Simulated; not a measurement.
# CuBiSO: the cell at several levels of theory, part 2 of 2

Plane waves. Earlier steps stand in the parts before.

### Step 3. r2SCAN+rVV10: cell and atoms

It starts from the cell of step 2.

input.yaml reads:

```yaml
crystal:
  lattice:
    - [3.855657568, 0.0, 0.0]
    - [0.0, 3.855657568, 0.0]
    - [0.0, 0.0, 8.4726711625]
  atoms:
    - { symbol: Cu, position: [0.0, 0.0, 0.5] }
    - { symbol: Cu, position: [0.5, 0.5, 0.5] }
    - { symbol: Bi, position: [0.0, 0.5, 0.8480847186] }
    - { symbol: Bi, position: [0.5, 0.0, 0.1519152814] }
    - { symbol: S, position: [0.5, 0.0, 0.6663683739] }
    - { symbol: S, position: [0.0, 0.5, 0.3336316261] }
    - { symbol: O, position: [0.5, 0.5, 0.0] }
    - { symbol: O, position: [0.0, 0.0, 0.0] }
kpoints:
  mp_grid: { grid: [6, 6, 4] }
hamiltonian:
  xc: r2scan
  dispersion: rvv10
scf:
  occupations: { method: fermi_dirac, width: 0.02 }
relax:
  f_tol: 0.005
  cell: {}
```

Launch:

```bash
$ dft run input.yaml --threads 4 --pin off --max-ram 9216MiB --backend cpu --events-out ev --progress --plain --runs-dir out
```

What it wrote, cut to the lines that bear on the results:

```text
Warning: RAYON_NUM_THREADS=4 ignored (pool sized by the plan → 4); use --threads N
[...]
Pseudopotentials: kind: paw
Pseudopotential: Cu, paw, valence charge 19, recommended cutoff 500 eV (meta_gga), Cu.paw
Pseudopotential: Bi, paw, valence charge 15, recommended cutoff 500 eV (meta_gga), Bi.paw
Pseudopotential: S, paw, valence charge 6, recommended cutoff 500 eV (meta_gga), S.paw
Pseudopotential: O, paw, valence charge 6, recommended cutoff 500 eV (meta_gga), O.paw
Functional definition: r2SCAN+rVV10
[...]
Crystal: 8 atoms, lattice volume = 125.956 Å³
Basis set: ecut = 500 eV, 3131 PW (Γ), exchange–correlation on 128×128×288 points (64 copies of the dense FFT grid, shifted against one another)
Bands: 56, of which v1, the nominal top of the filled ones, is band 46 counted from 1 (45 counted from 0)
Symmetry: 16 space group operations
[...]
  F+E_penalty+E_count = -41024.10319933 eV   max|allowed force component| = 7.414e-4 eV/Å   (the final SCF, on the basis selected at the relaxed cell)
  cell:  # Å, volume = 126.4489 Å³
    - [3.845874723541128, 3.703450372032596e-35, 0.0]
    - [3.703450372032596e-35, 3.845874723541128, 0.0]
    - [0.0, 0.0, 8.549183200211228]
  atoms:
    - { symbol: Cu, position: [4.817028072497164e-37, -3.993865047450181e-37, 0.5] }
    - { symbol: Cu, position: [0.49999999999999994, 0.49999999999999994, 0.5] }
    - { symbol: Bi, position: [-2.987776905726087e-37, 0.49999999999999994, 0.8512980892032703] }
    - { symbol: Bi, position: [0.49999999999999994, 8.841380639393574e-38, 0.14870191079672948] }
    - { symbol: S, position: [0.49999999999999994, 8.841380639393574e-38, 0.6657102626222836] }
    - { symbol: S, position: [-1.0365756611702714e-37, 0.49999999999999994, 0.3342897373777163] }
    - { symbol: O, position: [0.49999999999999994, 0.49999999999999994, -6.39823115810382e-21] }
    - { symbol: O, position: [-9.329180950532482e-37, -9.146255833855375e-39, -6.398231158103828e-21] }
```

It took 32 s on 4 threads of AMD EPYC 9R45 (Zen 5), shared host; peak memory 1 GiB.

Step by step:

```csv
step,energy change (meV/atom),largest force (eV/Å),pressure (GPa),volume (Å³/atom)
1,0.0,0.4810,-0.49,15.744
2*,14.9,1.1855,-0.81,16.376
3,-1.6,0.0510,-0.42,15.854
4,-1.7,0.0174,-0.17,15.827
5,-1.7,0.0065,0.03,15.802
6,-1.7,0.0007,-0.01,15.806
7,-1.7,0.0007,-0.01,15.806
```

A star marks a trial step that the optimiser took back.

The table lists every geometry solved, with passes on a fresh basis, whose energies don't compare exactly with the rows above.

```
                       before   after   change
                a (Å)   3.856   3.846  -0.25 %
                c (Å)   8.473   8.549  +0.90 %
     volume (Å³/atom)  15.744  15.806  +0.39 %
shortest distance (Å)   2.318   2.305  -0.55 %
          space group  P4/nmm  P4/nmm     same
```

### Step 4. PBE-D4: cell and atoms

input.yaml, as its differences from that of step 3:

```diff
@@ -17,4 +17,4 @@
 hamiltonian:
-  xc: r2scan
-  dispersion: rvv10
+  xc: pbe
+  dispersion: d4
 scf:
```

Launch:

```bash
$ dft run input.yaml --threads 4 --pin off --max-ram 9216MiB --backend cpu --events-out ev --progress --plain --runs-dir out
```

What it wrote, cut to the lines that bear on the results:

```text
Warning: RAYON_NUM_THREADS=4 ignored (pool sized by the plan → 4); use --threads N
[...]
[... 6 set-up lines as earlier in the session ...]
[...]
Crystal: 8 atoms, lattice volume = 125.956 Å³
Basis set: ecut = 420 eV, 2461 PW (Γ), exchange–correlation on 54×54×120 points (8 copies of the dense FFT grid, shifted against one another)
Bands: 56, of which v1, the nominal top of the filled ones, is band 46 counted from 1 (45 counted from 0)
[... 2 set-up lines as earlier in the session ...]
[...]
        0.000000       0.000000       0.008917
  P = ⅓ Tr σ = 0.0299 GPa (0.299 kbar)
--- Relaxed structure (3 steps of the walk, 2 accepted, 1 SCFs on fresh bases) ---
  F+E_penalty+E_count = -40986.13412217 eV   max|allowed force component| = 4.037e-3 eV/Å   (the final SCF, on the basis selected at the relaxed cell)
  cell:  # Å, volume = 126.0988 Å³
    - [3.8572286775302604, 1.851725186016298e-35, 0.0]
    - [1.851725186016298e-35, 3.8572286775302604, 0.0]
    - [0.0, 0.0, 8.475399278348117]
  atoms:
    - { symbol: Cu, position: [-2.9572893862799047e-37, 6.097503889236916e-39, 0.5] }
    - { symbol: Cu, position: [0.5, 0.5, 0.5] }
    - { symbol: Bi, position: [9.45113102831721e-38, 0.5, 0.848299222703243] }
    - { symbol: Bi, position: [0.5, 6.097503889236694e-39, 0.15170077729675707] }
    - { symbol: S, position: [0.5, 6.097503889236694e-39, 0.6662512550523709] }
    - { symbol: S, position: [-5.18287830585139e-38, 0.5, 0.3337487449476292] }
    - { symbol: O, position: [0.5, 0.5, -6.819325006656905e-35] }
    - { symbol: O, position: [3.871914969665442e-37, -4.268252722465841e-38, 6.819325006656905e-35] }
```

Run time: 6.1 s. Hardware: 4 threads of AMD EPYC 9R45 (Zen 5), shared host; peak memory 0.65 GiB.

The path of the relaxation:

```csv
step,energy change (meV/atom),largest force (eV/Å),pressure (GPa),volume (Å³/atom)
1,0.0,0.0225,0.10,15.744
2*,0.2,0.0822,-0.16,15.820
3,0.0,0.0040,0.03,15.762
4,0.0,0.0040,0.03,15.762
```

A star marks a trial step that the optimiser took back.

The table lists every geometry solved, with passes on a fresh basis, whose energies don't compare exactly with the rows above.

|  | before | after | change |
| --- | --- | --- | --- |
| a (Å) | 3.856 | 3.857 | +0.04 % |
| c (Å) | 8.473 | 8.475 | +0.03 % |
| volume (Å³/atom) | 15.744 | 15.762 | +0.11 % |
| shortest distance (Å) | 2.318 | 2.318 | -0.01 % |
| space group | P4/nmm | P4/nmm | same |

### Step 5. All levels compared

This closing draws on all 2 parts.

```
       level  a (Å)  c (Å)  volume (Å³/atom)  space group  SCF geometries
  PBE-D3(BJ)  3.856  8.473            15.744       P4/nmm               8
r2SCAN+rVV10  3.846  8.549            15.806       P4/nmm               7
      PBE-D4  3.857  8.475            15.762       P4/nmm               4
```

From the start to the first minimum the volume moved by -1.6 %. The volume runs from PBE-D3(BJ) (least) to r2SCAN+rVV10 (most), a spread of 0.4 %, or 0.1 % in length if all axes shared it alike.
